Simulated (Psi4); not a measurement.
# GeNH4Cl (SMILES [NH2][GeH2][Cl]): M06-2X/cc-pVDZ, part 2 of 2

Psi4 1.11.

## (3) The doublet cation: the energy at UM06-2X/cc-pVDZ

calc.inp

```
memory 1600 MB

molecule system {
  1 2
  N     -0.792900     0.515500    -0.722700
  Ge     0.579900     0.003300     0.353200
  Cl     0.394500    -2.054600     1.034500
  H     -1.700900     0.526800    -0.279600
  H     -0.858900     0.014700    -1.597700
  H      0.559300     0.864900     1.617200
  H      1.880200     0.061300    -0.450600
  units angstrom
  symmetry c1
  no_reorient
  no_com
}

set globals {
  reference uks
  puream true
  e_convergence 1e-09
  d_convergence 1e-08
  scf_type pk
  dft_radial_points 99
  dft_spherical_points 590
  maxiter 100
}

e_tot, wfn = energy('m06-2x/cc-pVDZ', return_wfn=True)
```

Command:

```console
$ psi4 calc.inp calc.out -n 1
```

calc.out:

```text
Psi4 1.11 release

   => Loading Basis Set <=

    Name: CC-PVDZ
    Role: ORBITAL
    Keyword: BASIS

         ---------------------------------------------------------
                                   SCF
                              UKS Reference
                        1 Threads,   1525 MiB Core
         ---------------------------------------------------------

  ==> Geometry <==

    Molecular point group: c1
    Full point group: C1

    Geometry (in Angstrom), charge = 1, multiplicity = 2:

       Center              X                  Y                   Z               Mass
    ------------   -----------------  -----------------  -----------------  -----------------
         N           -0.792900000000     0.515500000000    -0.722700000000    14.003074004430
         GE           0.579900000000     0.003300000000     0.353200000000    73.921177761000
         CL           0.394500000000    -2.054600000000     1.034500000000    34.968852682000
         H           -1.700900000000     0.526800000000    -0.279600000000     1.007825032230
         H           -0.858900000000     0.014700000000    -1.597700000000     1.007825032230
         H            0.559300000000     0.864900000000     1.617200000000     1.007825032230
         H            1.880200000000     0.061300000000    -0.450600000000     1.007825032230

  Running in c1 symmetry.

  Rotational constants: A =      0.36067  B =      0.07788  C =      0.06644 [cm^-1]
  Rotational constants: A =  10812.53648  B =   2334.69652  C =   1991.77815 [MHz]
  Nuclear repulsion =  274.823479780225682

  Charge       = 1
  Multiplicity = 2
  Electrons    = 59
  Nalpha       = 30
  Nbeta        = 29

  ==> Algorithm <==

  SCF Algorithm Type is PK.
  DIIS enabled.
  MOM disabled.
  Fractional occupation disabled.
  Guess Type is SAD.
  Energy threshold   = 1.00e-09
  Density threshold  = 1.00e-08
  Integral threshold = 1.00e-12

  ==> Primary Basis <==

  Basis Set: CC-PVDZ
    Blend: CC-PVDZ
    Number of shells: 37
    Number of basis functions: 79
    Number of Cartesian functions: 83
    Spherical Harmonics?: true
    Max angular momentum: 2

  ==> DFT Potential <==

   => LibXC <=

    Version 7.1.2

   => Composite Functional: M06-2X <=

    Deriv               =              1
    GGA                 =           TRUE
    Meta                =           TRUE

    Exchange Hybrid     =           TRUE
    MP2 Hybrid          =          FALSE

   => Exchange Functionals <=

    1.0000   XC_HYB_MGGA_X_M06_2X

   => Exact (HF) Exchange <=

    0.5400               HF

   => Correlation Functionals <=

    1.0000   XC_MGGA_C_M06_2X

   => LibXC Density Thresholds  <==

    XC_MGGA_C_M06_2X:  1.00E-12
    XC_HYB_MGGA_X_M06_2X:  1.00E-15

   => Molecular Quadrature <=

    Radial Scheme          =       TREUTLER
    Pruning Scheme         =           NONE
    Nuclear Scheme         =       TREUTLER

    Blocking Scheme        =         OCTREE
    BS radius alpha        =              1
    Pruning alpha          =              1
    Radial Points          =             99
    Spherical Points       =            590
    Total Points           =         386697
    Total Blocks           =           2827
    Max Points             =            256
    Max Functions          =             79
    Weights Tolerance      =       1.00E-15

  ==> Integral Setup <==

  Using in-core PK algorithm.
   Calculation information:
      Number of atoms:                   7
      Number of AO shells:              37
      Number of primitives:            182
      Number of atomic orbitals:        83
      Number of basis functions:        79

      Integral cutoff                 1.00e-12
      Number of threads:                 1

  Performing in-core PK
  Using 9988760 doubles for integral storage.
  We computed 244237 shell quartets total.
  Whereas there are 247456 unique shell quartets.

  ==> DiskJK: Disk-Based J/K Matrices <==

    J tasked:                  Yes
    K tasked:                  Yes
    wK tasked:                  No
    Memory [MiB]:              297
    Schwarz Cutoff:          1E-12

  Cached 33.4% of DFT collocation blocks in 0.659 [GiB].

  Minimum eigenvalue in the overlap matrix is 1.3968227886E-02.
  Reciprocal condition number of the overlap matrix is 3.1402093310E-03.
    Using symmetric orthogonalization.

  ==> Pre-Iterations <==

  SCF Guess: Superposition of Atomic Densities via on-the-fly atomic UHF (no occupation information).

   -------------------------
    Irrep   Nso     Nmo
   -------------------------
     A         79      79
   -------------------------
    Total      79      79
   -------------------------

  ==> Iterations <==

                        Total Energy        Delta E     RMS |[F,P]|

   @UKS iter SAD: -2590.41315141060568   -2.59041e+03   0.00000e+00
   @UKS iter   1: -2593.27072748671435   -2.85758e+00   1.48524e-02 ADIIS/DIIS
   @UKS iter   2: -2593.28156391062521   -1.08364e-02   1.43181e-02 ADIIS/DIIS
   @UKS iter   3: -2593.78213942158027   -5.00576e-01   6.85317e-03 ADIIS/DIIS
   @UKS iter   4: -2593.88182987188247   -9.96905e-02   4.54258e-03 ADIIS/DIIS
   @UKS iter   5: -2593.94904866806246   -6.72188e-02   1.98594e-03 ADIIS/DIIS
   @UKS iter   6: -2593.96611778794977   -1.70691e-02   4.73556e-04 ADIIS/DIIS
   @UKS iter   7: -2593.96738604916300   -1.26826e-03   9.37725e-05 DIIS
   @UKS iter   8: -2593.96753697404984   -1.50925e-04   9.57404e-05 DIIS
   @UKS iter   9: -2593.96761382122122   -7.68472e-05   4.89276e-05 DIIS
   @UKS iter  10: -2593.96766902122226   -5.52000e-05   3.20823e-05 DIIS
   @UKS iter  11: -2593.96769158674078   -2.25655e-05   1.01571e-05 DIIS
   @UKS iter  12: -2593.96769456679658   -2.98006e-06   2.42164e-06 DIIS
   @UKS iter  13: -2593.96769490931683   -3.42520e-07   1.22413e-06 DIIS
   @UKS iter  14: -2593.96769495109857   -4.17817e-08   4.25706e-07 DIIS
   @UKS iter  15: -2593.96769495780472   -6.70616e-09   1.24440e-07 DIIS
   @UKS iter  16: -2593.96769495828494   -4.80213e-10   4.20823e-08 DIIS
   @UKS iter  17: -2593.96769495831040   -2.54659e-11   1.05937e-08 DIIS
   @UKS iter  18: -2593.96769495831586   -5.45697e-12   4.47574e-09 DIIS
  Energy and wave function converged.

  ==> Post-Iterations <==

   Electrons on quadrature grid:
      Nalpha   =   29.9999995708 ; deviation = -4.292e-07
      Nbeta    =   28.9999994466 ; deviation = -5.534e-07
      Ntotal   =   58.9999990174 ; deviation = -9.826e-07

   @Spin Contamination Metric:   1.202953674E-02
   @S^2 Expected:                7.500000000E-01
   @S^2 Observed:                7.620295367E-01
   @S   Expected:                5.000000000E-01
   @S   Observed:                5.000000000E-01

    Orbital Energies [Eh]
    ---------------------

    Alpha Occupied:

       1A   -401.316151     2A   -102.861855     3A    -50.831581
       4A    -45.357510     5A    -45.357076     6A    -45.355999
       7A    -15.126459     8A    -10.006132     9A     -7.729224
      10A     -7.721673    11A     -7.720031    12A     -6.788409
      13A     -4.952562    14A     -4.949991    15A     -4.945474
      16A     -1.687758    17A     -1.684462    18A     -1.678485
      19A     -1.677048    20A     -1.676041    21A     -1.309712
      22A     -1.115947    23A     -0.891051    24A     -0.886234
      25A     -0.755654    26A     -0.723562    27A     -0.634384
      28A     -0.629580    29A     -0.584909    30A     -0.565434

    Alpha Virtual:

      31A     -0.171069    32A     -0.149644    33A     -0.096343
      34A     -0.084466    35A     -0.081090    36A     -0.078786
      37A      0.101917    38A      0.119450    39A      0.123378
      40A      0.154463    41A      0.157090    42A      0.207773
      43A      0.284502    44A      0.312030    45A      0.326459
      46A      0.384570    47A      0.426666    48A      0.446511
      49A      0.476916    50A      0.499269    51A      0.559780
      52A      0.561552    53A      0.593424    54A      0.606920
      55A      0.635302    56A      0.663895    57A      0.689928
      58A      0.691454    59A      0.731175    60A      0.751315
      61A      0.924183    62A      0.930125    63A      1.118076
      64A      1.182206    65A      1.215531    66A      1.306447
      67A      1.312632    68A      1.409849    69A      1.445568
      70A      1.518100    71A      1.618689    72A      1.702122
      73A      1.714119    74A      1.782271    75A      1.971832
      76A      1.980124    77A      2.138899    78A      2.453980
      79A      2.641089

    Beta Occupied:

       1A   -401.316316     2A   -102.859403     3A    -50.831578
       4A    -45.357461     5A    -45.357164     6A    -45.356033
       7A    -15.115772     8A    -10.005410     9A     -7.724244
      10A     -7.719342    11A     -7.719251    12A     -6.788578
      13A     -4.952457    14A     -4.950266    15A     -4.945491
      16A     -1.687134    17A     -1.683727    18A     -1.678416
      19A     -1.677012    20A     -1.675964    21A     -1.258657
      22A     -1.103347    23A     -0.872997    24A     -0.872578
      25A     -0.720735    26A     -0.633949    27A     -0.627097
      28A     -0.573480    29A     -0.561859

    Beta Virtual:

      30A     -0.415715    31A     -0.162699    32A     -0.140911
      33A     -0.094091    34A     -0.083348    35A     -0.074558
      36A     -0.072063    37A      0.101333    38A      0.120038
      39A      0.124029    40A      0.156459    41A      0.158094
      42A      0.213439    43A      0.287204    44A      0.313176
      45A      0.333954    46A      0.394842    47A      0.440526
      48A      0.456272    49A      0.479755    50A      0.516131
      51A      0.567375    52A      0.576266    53A      0.606370
      54A      0.627379    55A      0.644409    56A      0.671940
      57A      0.693837    58A      0.698655    59A      0.733610
      60A      0.758042    61A      0.947406    62A      0.949554
      63A      1.126709    64A      1.199723    65A      1.215905
      66A      1.308956    67A      1.316163    68A      1.412105
      69A      1.447079    70A      1.526068    71A      1.624198
      72A      1.721164    73A      1.735731    74A      1.789183
      75A      2.001347    76A      2.015238    77A      2.157427
      78A      2.490397    79A      2.673206

    Final Occupation by Irrep:
              A
    DOCC [    29 ]
    SOCC [     1 ]
    NA   [    30 ]
    NB   [    29 ]

  @UKS Final Energy: -2593.96769495831586

   => Energetics <=

    Nuclear Repulsion Energy =            274.8234797802256821
    One-Electron Energy =               -4140.0851689218252432
    Two-Electron Energy =                1325.8221821843685575
    DFT Exchange-Correlation Energy =     -54.5281880010847289
    Empirical Dispersion Energy =           0.0000000000000000
    VV10 Nonlocal Energy =                  0.0000000000000000
    Total Energy =                      -2593.9676949583158603

  UHF NO Occupations:
  HONO-2 :   28  A 1.9995837
  HONO-1 :   29  A 1.9951815
  HONO-0 :   30  A 1.0000000
  LUNO+0 :   31  A 0.0048185
  LUNO+1 :   32  A 0.0004163
  LUNO+2 :   33  A 0.0003929
  LUNO+3 :   34  A 0.0003445

Computation Completed

Properties will be evaluated at   0.000000,   0.000000,   0.000000 [a0]

Properties computed using the SCF density matrix

 Multipole Moments:

 ------------------------------------------------------------------------------------
     Multipole            Electronic (a.u.)      Nuclear  (a.u.)        Total (a.u.)
 ------------------------------------------------------------------------------------

 L = 1.  Multiply by 2.5417464519 to convert [e a0] to [Debye]
 Dipole X            :        -37.7553884           37.0248371           -0.7305514
 Dipole Y            :         56.6002026          -56.2125492            0.3876533
 Dipole Z            :        -44.3365527           43.6891452           -0.6474075
 Magnitude           :                                                    1.0502937

 ------------------------------------------------------------------------------------

	total time  =         56 seconds =       0.93 minutes

    Psi4 run time: 0:00:55.75
```

Wall time 57 s (1 thread of Intel Xeon 6975P-C (Granite Rapids), shared host); peak memory 1.2 GiB.

## (4) Results

This closing draws on all 2 parts.

At M06-2X/cc-pVDZ:

```
                                          quantity           value
                     singlet GeNH4Cl: total energy  -2594.34695 Eh
                    singlet GeNH4Cl: dipole moment          1.90 D
                      singlet GeNH4Cl: HOMO energy        -9.12 eV
                      singlet GeNH4Cl: LUMO energy         1.62 eV
                    singlet GeNH4Cl: HOMO–LUMO gap        10.74 eV
         singlet GeNH4Cl: largest force on an atom      0.379 eV/Å
                      doublet cation: total energy  -2593.96769 Eh
doublet cation: HOMO energy (highest over α and β)       -15.29 eV
 doublet cation: LUMO energy (lowest over α and β)       -11.31 eV
                              doublet cation: ⟨S²⟩           0.762
vertical ionisation energy (to the doublet cation)       10.320 eV
```

Removing an electron at fixed nuclei costs 10.32 eV (996 kJ/mol). The largest force (singlet GeNH4Cl) is 0.38 eV/Å: the shape isn't a stationary point for this species at this level. −ε(HOMO) before ionisation, 9.12 eV, is 1.20 eV below this ionisation energy.
